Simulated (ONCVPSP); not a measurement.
# Pseudopotential generation for Os: ONCV, PBEsol

Task: generate the file, and judge it by its errors in other configurations, its logarithmic derivatives, its ghosts and its cutoff.

The numbers are computed with ONCVPSP 4.0.1.1 (patched build) (PBEsol, scalar-relativistic, spin-unpolarised reference atom).

### Step 1. The design

The settings as typed:

```
element                 : osmium (Os, Z = 76)
type                    : optimised norm-conserving Vanderbilt (ONCV)
frozen core             : [Kr] 4d10 4f14
valence charge          : 16
reference configuration : 5s2 5p6 5d6.5 6s1.5
partial waves           : 5s+6s: rc 1.60 bohr, ncon 4, nbas 7, qcut 9.5 1/bohr, 2 projectors; 5p: rc 1.85 bohr, ncon 5, nbas 10, qcut 6.1 1/bohr, 2 projectors, debl 2.2 Ha; 5d: rc 1.50 bohr, ncon 4, nbas 9, qcut 5 1/bohr, 3 projectors, debl 3.2 Ha
local potential         : polynomial inside 1.15 bohr (lpopt 5, dvloc0 2 Ha)
core correction         : Teter function, fcfact 2.25, rcfact 1.35
```

The nodes and maxima of the atom's own shells, from an earlier all-electron run, set the scale for the radii.

All-electron outer shells of the reference configuration (PBEsol, scalar-relativistic, ld1.x):

```
shell  level (eV)  outermost node (bohr)  outermost maximum (bohr)
   5s      -90.38                   0.51                      0.91
   4f      -50.76                      –                      0.40
   5p      -49.72                   0.55                      1.03
   6s       -5.82                   1.21                      2.51
   5d       -5.48                   0.60                      1.36
   6p       -1.08                   1.44                      3.60
```

### Step 2. Generating the potential

Input file Os.dat:

```
# ATOM AND REFERENCE CONFIGURATION
# atsym  z   nc   nv     iexc    psfile
  Os 76.00   10    4  -116133      upf
#
#   n    l    f
    1    0    2.00
    2    0    2.00
    2    1    6.00
    3    0    2.00
    3    1    6.00
    3    2   10.00
    4    0    2.00
    4    1    6.00
    4    2   10.00
    4    3   14.00
    5    0    2.00
    5    1    6.00
    5    2    6.50
    6    0    1.50
#
# PSEUDOPOTENTIAL AND OPTIMIZATION
# lmax
    2
#
#   l,   rc,      ep,       ncon, nbas, qcut
    0    1.60    0.00    4    7    9.50
    1    1.85    0.00    5   10    6.10
    2    1.50    0.00    4    9    5.00
#
# LOCAL POTENTIAL
# lloc, lpopt,  rc(5),   dvloc0
    4    5    1.15    2.00
#
# VANDERBILT-KLEINMAN-BYLANDER PROJECTORs
# l, nproj, debl
    0    2    0.60
    1    2    2.20
    2    3    3.20
#
# MODEL CORE CHARGE
# icmod, fcfact, rcfact
    3    2.25    1.35
#
# LOG DERIVATIVE ANALYSIS
# epsh1, epsh2, depsh
   -5.00    5.00    0.04
#
# OUTPUT GRID
# rlmax, drl
    6.00    0.01
#
# TEST CONFIGURATIONS
# ncnf
    4
# nvcnf
#   n    l    f
    4
    5    0    2.00
    5    1    6.00
    5    2    6.00
    6    0    2.00
#
    4
    5    0    2.00
    5    1    6.00
    5    2    6.00
    6    0    1.00
#
    4
    5    0    2.00
    5    1    6.00
    5    2    6.00
    6    0    0.00
#
    5
    5    0    2.00
    5    1    6.00
    5    2    5.00
    6    0    2.00
    6    1    1.00
#
```

Launch:

```sh
oncvpsp.x < Os.dat > Os.out
```

Output in Os.out (without the consistency checks and plot data):

```text
ONCVPSP  (Optimized Norm-Conservinng Vanderbilt PSeudopotential)
scalar-relativistic version 4.0.1.1, modified

#   n    l    f        energy (Ha)
    1    0    2.00    -2.7140431E+03
    2    0    2.00    -4.7264567E+02
    2    1    6.00    -4.1155782E+02
    3    0    2.00    -1.0994819E+02
    3    1    6.00    -9.2015487E+01
    3    2   10.00    -7.1985879E+01
    4    0    2.00    -2.3154034E+01
    4    1    6.00    -1.7272574E+01
    4    2   10.00    -9.9749578E+00
    4    3   14.00    -1.8653348E+00
    5    0    2.00    -3.3212857E+00
    5    1    6.00    -1.8271580E+00
    5    2    6.50    -2.0139815E-01
    6    0    1.50    -2.1380582E-01

Reference configufation results
  iterations    25
  all-electron total energy (Ha)   -1.72489065D+04

Begin loop to  construct optimized pseudo wave functions
and semi-local pseudopoentials for all angular momenta

Calculating optimized projector #   1

 for l=   0

    Fraction of norm inside rc  0.950024
    Optimizing pswf for qcut=   9.51 a_B^-1,  ecut=  45.19 Ha
    Residual kinetic energy error=  1.64D-07 Ha

    Energy error per electron        Cutoff
         Ha          eV             Ha
         0.01000     0.27211       22.15
         0.00100     0.02721       28.31
         0.00010     0.00272       33.36
         0.00001     0.00027       37.75

Calculating optimized projector #   2

 for l=   0

    Fraction of norm inside rc  0.060454
    Optimizing pswf for qcut=   9.51 a_B^-1,  ecut=  45.19 Ha
    Residual kinetic energy error=  4.72D-08 Ha

    Energy error per electron        Cutoff
         Ha          eV             Ha
         0.01000     0.27211       18.18
         0.00100     0.02721       25.56
         0.00010     0.00272       31.70
         0.00001     0.00027       36.74

   Wellstate for l =  1  n =  6
     eigenvalue =   0.3728
     asymptotic potential =   0.8728
     half-point radius =  3.0294

Calculating optimized projector #   1

 for l=   1

    Fraction of norm inside rc  0.937921
    Optimizing pswf for qcut=   6.09 a_B^-1,  ecut=  18.55 Ha
    Residual kinetic energy error=  2.52D-05 Ha

    Energy error per electron        Cutoff
         Ha          eV             Ha
         0.01000     0.27211       10.21
         0.00100     0.02721       12.66
         0.00010     0.00272       14.80
         0.00001     0.00027       63.01

Calculating optimized projector #   2

 for l=   1

    Fraction of norm inside rc  0.129177
    Optimizing pswf for qcut=   6.09 a_B^-1,  ecut=  18.55 Ha
    Residual kinetic energy error=  8.58D-05 Ha

    Energy error per electron        Cutoff
         Ha          eV             Ha
         0.01000     0.27211        8.94
         0.00100     0.02721       11.72
         0.00010     0.00272       16.33
         0.00001     0.00027       72.42

   Wellstate for l =  2  n =  7
     eigenvalue =   2.9986
     asymptotic potential =   3.4986
     half-point radius =  3.2583

   Wellstate for l =  2  n =  8
     eigenvalue =   6.1986
     asymptotic potential =   6.6986
     half-point radius =  3.0364

Calculating optimized projector #   1

 for l=   2

    Fraction of norm inside rc  0.397191
    Optimizing pswf for qcut=   5.01 a_B^-1,  ecut=  12.53 Ha
    Residual kinetic energy error=  8.48D-03 Ha

    Energy error per electron        Cutoff
         Ha          eV             Ha
         0.01000     0.27211       12.23
         0.00100     0.02721       25.79
         0.00010     0.00272      115.49
         0.00001     0.00027      137.83

Calculating optimized projector #   2

 for l=   2

    Fraction of norm inside rc  0.090853
    Optimizing pswf for qcut=   5.01 a_B^-1,  ecut=  12.53 Ha
    Residual kinetic energy error=  1.93D-02 Ha

    Energy error per electron        Cutoff
         Ha          eV             Ha
         0.01000     0.27211       13.71
         0.00100     0.02721       18.92
         0.00010     0.00272       47.83
         0.00001     0.00027      149.55

Calculating optimized projector #   3

 for l=   2

    Fraction of norm inside rc  0.074200
    Optimizing pswf for qcut=   5.01 a_B^-1,  ecut=  12.53 Ha
    Residual kinetic energy error=  9.79D-02 Ha

    Energy error per electron        Cutoff
         Ha          eV             Ha
         0.01000     0.27211       15.77
         0.00100     0.02721       20.03
         0.00010     0.00272       53.60
         0.00001     0.00027      198.83

Construct Vanderbilt / Kleinmman-Bylander projectors

B matrix Hermiticity error, ll=   0
   1   2    4.6786E-04

  Orthonormal projector coefficients  1.4888E+01  1.4809E+00

B matrix Hermiticity error, ll=   1
   1   2    3.6710E-04

  Orthonormal projector coefficients  7.2851E+00  1.0869E+00

B matrix Hermiticity error, ll=   2
   1   2   -3.7171E-04
   1   3    6.2700E-04
   2   3    2.6757E-04

  Orthonormal projector coefficients  8.4461E+00  4.7247E+00  1.2794E+00

Model core correction analysis
  based on d2Exc/dn_idn_j

d2excae - all-electron derivatives

   -2.831360D-02   -2.459638D-02   -1.138018D-02   -1.625818D-03
   -2.459643D-02   -2.430873D-02   -1.455546D-02   -2.508355D-03
   -1.138026D-02   -1.455551D-02   -1.706481D-02   -1.158312D-02
   -1.625808D-03   -2.508228D-03   -1.158103D-02   -2.451564D-02

d2excps - pseudofunction derivatives with no core correction

   -4.454084D-02   -3.600674D-02   -1.468550D-02   -2.872695D-03
   -3.600761D-02   -3.161703D-02   -1.664548D-02   -3.453074D-03
   -1.468602D-02   -1.664563D-02   -1.808214D-02   -1.179990D-02
   -2.872843D-03   -3.453004D-03   -1.179780D-02   -2.462819D-02

rms 2nd derivative error    6.193608E-03

rmatch, rhocmatch    0.8790   13.3004

Teter function model core charge with specified parameters

d2excps - pseudofunction derivatives with core correction

   -3.445754D-02   -2.876147D-02   -1.291110D-02   -2.153516D-03
   -2.876172D-02   -2.641308D-02   -1.536394D-02   -2.951248D-03
   -1.291126D-02   -1.536397D-02   -1.772743D-02   -1.170336D-02
   -2.153537D-03   -2.951131D-03   -1.170126D-02   -2.457433D-02

rms 2nd derivative error    2.295234E-03

Pseudoatom total energy  -92.208687

Diagnostic tests using Vanderbilt-Kleinman-Bylander pseudopotentials
  1 or more projectors used as specified by nproj input data

   l    rcore       rmatch      e in        delta e   norm test  slope test

   0   1.6083050   1.6571367  -3.3212857   0.0000054   1.0002438   1.0002324
   0   1.6083050   1.6571367  -0.2138058   0.0000057   1.0000508   1.0000399

   1   1.8566069   1.9129775  -1.8271580   0.0000008   1.0001738   1.0001738
   1   1.8566069   1.9129775   0.3728420   0.0000189   1.0002728   1.0002728

   2   1.5058809   1.5516028  -0.2013982   0.0000080   1.0000942   1.0001304
   2   1.5058809   1.5516028   2.9986018   0.0000255   1.0004586   1.0004586
   2   1.5058809   1.5516028   6.1986018   0.0002819   1.0005356   1.0005356

 Testing for bound ghosts
   n   l    E NL Schr. Eq   E Basis Diag.   E Cutoff

   1   0       -3.321280       -3.321279     73.68
   2   0       -0.213800       -0.157545     73.68

   2   1       -1.827157       -1.827156    145.63

   3   2       -0.201390       -0.188573    244.01

 Testing for highly-localized positive-energy ghosts
       l    <radius>/rc     E Basis Diag.   E Cutoff

       0        0.458281        8.328668     73.68  WARNING - GHOST(+)

Test configuration 0

   n   l     f        eae           eps        diff
   1   0  2.0000-2714.04312509
   2   0  2.0000 -472.64567289
   2   1  6.0000 -411.55782409
   3   0  2.0000 -109.94818637
   3   1  6.0000  -92.01548684
   3   2 10.0000  -71.98587868
   4   0  2.0000  -23.15403447
   4   1  6.0000  -17.27257398
   4   2 10.0000   -9.97495785
   4   3 14.0000   -1.86533477
   5   0  2.0000   -3.32128569   -3.32128034    5.35D-06
   5   1  6.0000   -1.82715796   -1.82715720    7.65D-07
   5   2  6.5000   -0.20139815   -0.20139017    7.98D-06
   6   0  1.5000   -0.21380582   -0.21380014    5.68D-06

    Total energies and differences
      AE_ref= -1.72489065D+04  AE_tst= -1.72489065D+04  dif=  0.00D+00
      PS_ref= -9.22086873D+01  PS_tst= -9.22086873D+01  dif= -5.83D-13
      PSP excitation error=  5.83D-13

Test configuration 1

   n   l     f        eae           eps        diff
   1   0  2.0000-2714.08824942
   2   0  2.0000 -472.69284873
   2   1  6.0000 -411.60494081
   3   0  2.0000 -109.99478727
   3   1  6.0000  -92.06208507
   3   2 10.0000  -72.03267607
   4   0  2.0000  -23.20044931
   4   1  6.0000  -17.31902489
   4   2 10.0000  -10.02151131
   4   3 14.0000   -1.91176550
   5   0  2.0000   -3.36619298   -3.36584996    3.43D-04
   5   1  6.0000   -1.86913249   -1.86901282    1.20D-04
   5   2  6.0000   -0.23100170   -0.23105998   -5.83D-05
   6   0  2.0000   -0.22739592   -0.22735669    3.92D-05

    Total energies and differences
      AE_ref= -1.72489065D+04  AE_tst= -1.72489087D+04  dif= -2.19D-03
      PS_ref= -9.22086873D+01  PS_tst= -9.22109220D+01  dif= -2.23D-03
      PSP excitation error=  4.83D-05

Test configuration 2

   n   l     f        eae           eps        diff
   1   0  2.0000-2714.38579469
   2   0  2.0000 -472.98815390
   2   1  6.0000 -411.90030764
   3   0  2.0000 -110.29047731
   3   1  6.0000  -92.35777797
   3   2 10.0000  -72.32819008
   4   0  2.0000  -23.49634127
   4   1  6.0000  -17.61488609
   4   2 10.0000  -10.31726651
   4   3 14.0000   -2.20752233
   5   0  2.0000   -3.66254176   -3.66272552   -1.84D-04
   5   1  6.0000   -2.16648932   -2.16663319   -1.44D-04
   5   2  6.0000   -0.52123334   -0.52125037   -1.70D-05
   6   0  1.0000   -0.48468018   -0.48466922    1.10D-05

    Total energies and differences
      AE_ref= -1.72489065D+04  AE_tst= -1.72485550D+04  dif=  3.52D-01
      PS_ref= -9.22086873D+01  PS_tst= -9.18571327D+01  dif=  3.52D-01
      PSP excitation error= -5.27D-05

Test configuration 3

   n   l     f        eae           eps        diff
   1   0  2.0000-2714.72317134
   2   0  2.0000 -473.32248145
   2   1  6.0000 -412.23472805
   3   0  2.0000 -110.62501229
   3   1  6.0000  -92.69231756
   3   2 10.0000  -72.66253363
   4   0  2.0000  -23.83101156
   4   1  6.0000  -17.94950705
   4   2 10.0000  -10.65173201
   4   3 14.0000   -2.54186363
   5   0  2.0000   -3.99678512   -3.99777826   -9.93D-04
   5   1  6.0000   -2.50101650   -2.50161015   -5.94D-04
   5   2  6.0000   -0.84361046   -0.84356524    4.52D-05

    Total energies and differences
      AE_ref= -1.72489065D+04  AE_tst= -1.72479324D+04  dif=  9.74D-01
      PS_ref= -9.22086873D+01  PS_tst= -9.12343761D+01  dif=  9.74D-01
      PSP excitation error= -2.60D-04

Test configuration 4

   n   l     f        eae           eps        diff
   1   0  2.0000-2714.25444544
   2   0  2.0000 -472.86269608
   2   1  6.0000 -411.77464234
   3   0  2.0000 -110.16332263
   3   1  6.0000  -92.23060858
   3   2 10.0000  -72.20161601
   4   0  2.0000  -23.36852531
   4   1  6.0000  -17.48714196
   4   2 10.0000  -10.18977120
   4   3 14.0000   -2.07959318
   5   0  2.0000   -3.52986691   -3.52910345    7.63D-04
   5   1  6.0000   -2.02587758   -2.02571776    1.60D-04
   5   2  5.0000   -0.35543387   -0.35569965   -2.66D-04
   6   0  2.0000   -0.29899820   -0.29892713    7.11D-05
   6   1  1.0000   -0.08832364   -0.08830504    1.86D-05

    Total energies and differences
      AE_ref= -1.72489065D+04  AE_tst= -1.72486826D+04  dif=  2.24D-01
      PS_ref= -9.22086873D+01  PS_tst= -9.19848060D+01  dif=  2.24D-01
      PSP excitation error= -3.82D-05
```

Run time: 8.5 s. Hardware: 1 thread of Neoverse-N1, shared host.

All-electron and pseudo partial waves u(r) = r·R(r), from the program's wave files:

```csv
r (bohr),5p AE,5p PS
0.093,0.1614,0.0222
0.185,0.2411,0.0859
0.278,-0.3567,0.1865
0.370,-0.5689,0.3123
0.463,-0.3561,0.4542
0.555,0.0317,0.5968
0.648,0.4221,0.7314
0.740,0.7265,0.8455
0.833,0.9317,0.9337
0.925,1.0424,0.9894
1.018,1.0801,1.0125
1.110,1.0643,1.0046
1.203,1.0125,0.9701
1.295,0.9401,0.9153
1.388,0.8558,0.8444
1.480,0.7690,0.7650
1.573,0.6824,0.6815
1.665,0.6012,0.6010
1.758,0.5251,0.5250
1.850,0.4568,0.4567
1.943,0.3949,0.3948
2.035,0.3406,0.3405
2.128,0.2924,0.2923
2.220,0.2507,0.2507
2.313,0.2141,0.2141
2.405,0.1829,0.1828
```

Densities times 4π (e/bohr³); a dash where the program caps the true core:

```
r (bohr)  pseudo valence  true core  model core
   0.093          0.9139          –       29.35
   0.278           4.187          –       25.14
   0.463           9.273          –       18.36
   0.648           13.16          –       11.32
   0.833           13.62      19.07       5.781
   1.018           11.24      4.735       2.373
   1.203           7.819       1.34      0.7404
   1.388           4.885     0.4185      0.1569
   1.573           2.955     0.1398     0.01643
   1.758           1.814    0.04901   5.536e-05
   1.943           1.158    0.01782   0.0006103
   2.128            0.77   0.006669   0.0003163
   2.313          0.5296   0.002557   1.258e-05
```

### Step 3. The configuration tests of the same run

The tests as a table, with energies relative to 5s2 5p6 5d6.5 6s1.5.

| valence configuration | charge | ΔE all-electron (eV) | error AE − PS (meV) |
| --- | --- | --- | --- |
| 5s2 5p6 5d6 6s2 | 0 | -0.059 | +1.3 |
| 5s2 5p6 5d6 6s1 | +1 | 9.565 | -1.4 |
| 5s2 5p6 5d6 6s0 | +2 | 26.505 | -7.1 |
| 5s2 5p6 5d5 6s2 6p1 | 0 | 6.091 | -1.0 |

### Step 4. Scattering by logarithmic derivatives

Taken from the files of the generation run. The phase is arctan(r·R′/R) of the radial function R, unwrapped, with energies in Ha. A pole is an energy at which the radial function vanishes at the test radius. The pseudo phase is shifted by a multiple of π to meet the all-electron one at the reference energy. Levels narrower than the energy grid can be missing from the poles. The last column is the largest difference on the grid between −0.5 and +0.5 Ha.

| channel | radius (bohr) | reference (Ha) | poles AE | poles PS | window around the reference with phases within 0.05 rad (Ha) | largest difference near zero (rad) |
| --- | --- | --- | --- | --- | --- | --- |
| s | 1.63 | -0.21 | -2.84 | -2.84 | the whole range | 0.000 |
| p | 1.88 | -1.83 | -1.46 | -1.46 | the whole range | 0.000 |
| d | 1.52 | -0.20 | 2.39 | 2.39 | the whole range | 0.000 |

Phases (rad) along the scan:

```csv
E (Ha),s AE,s PS,p AE,p PS
-4.96,1.131,1.131,1.330,1.330
-4.48,0.953,0.953,1.306,1.306
-4.00,0.275,0.275,1.271,1.271
-3.52,-1.124,-1.124,1.217,1.216
-3.04,-1.503,-1.503,1.111,1.111
-2.56,-1.640,-1.640,0.791,0.790
-2.08,-1.722,-1.722,-0.812,-0.812
-1.60,-1.789,-1.789,-1.502,-1.502
-1.12,-1.857,-1.857,-1.677,-1.677
-0.64,-1.940,-1.940,-1.784,-1.784
-0.16,-2.054,-2.054,-1.891,-1.891
0.32,-2.235,-2.235,-2.040,-2.040
0.80,-2.561,-2.561,-2.317,-2.317
1.28,-3.124,-3.124,-2.936,-2.937
1.76,-3.725,-3.726,-3.762,-3.765
2.24,-4.092,-4.093,-4.194,-4.198
2.72,-4.291,-4.292,-4.390,-4.393
3.20,-4.409,-4.410,-4.496,-4.500
3.68,-4.485,-4.487,-4.563,-4.568
4.16,-4.540,-4.542,-4.611,-4.616
4.64,-4.581,-4.583,-4.647,-4.654
```

### Step 5. Convergence and ghost test

Read off the output, the cutoffs (Ha) at which the residual kinetic energy of the hardest occupied pseudo-wave falls to 1 and 0.1 mHa per electron: 28 Ha and 115 Ha.

The program's own ghost test: no bound ghost flagged; GHOST(+) flagged for s at 226.6 eV.

Cutoff (Ha) at which the first wave of each channel reaches a given error (Ha per electron):

| error | s | p | d |
| --- | --- | --- | --- |
| 1.0e-02 | 22.1 | 10.2 | 12.2 |
| 3.2e-03 | 25.4 | 11.4 | 14.5 |
| 1.0e-03 | 28.3 | 12.7 | 25.8 |
| 3.2e-04 | 31.0 | 13.7 | 53.7 |
| 1.0e-04 | 33.4 | 14.8 | 115.5 |
| 3.2e-05 | 35.7 | 17.4 | 129.3 |
| 1.0e-05 | 37.7 | 63.0 | 137.8 |

### Step 6. Summary of results

| quantity | value |
| --- | --- |
| cutoffs for 1 and 0.1 mHa per electron, occupied waves | 28 Ha and 115 Ha |
| bound ghosts | none found |
| GHOST(+) flags | s at 227 eV |
| largest test error (AE − PS) | -7.1 meV, for 5s2 5p6 5d6 6s0 |
| largest phase difference near zero energy, channels read | 0.000 rad |
| rms error of d²Exc/dn², without and with the model core | 6.19 and 2.30 mHa |

The worst unpolarised test, 5s2 5p6 5d6 6s0, is off by 7.1 meV on 26.5 eV; by total energies transferability rates as good. The potential is of middling hardness: the looser tolerance needs 28 Ha. The tighter tolerance needs 115 Ha, and converged work needs a cutoff nearer that. It is free of bound ghosts as far as tested. Near zero energy the phases of the channels with partial waves agree within 0.001 rad. The program also flags highly localised states, GHOST(+) (s). 
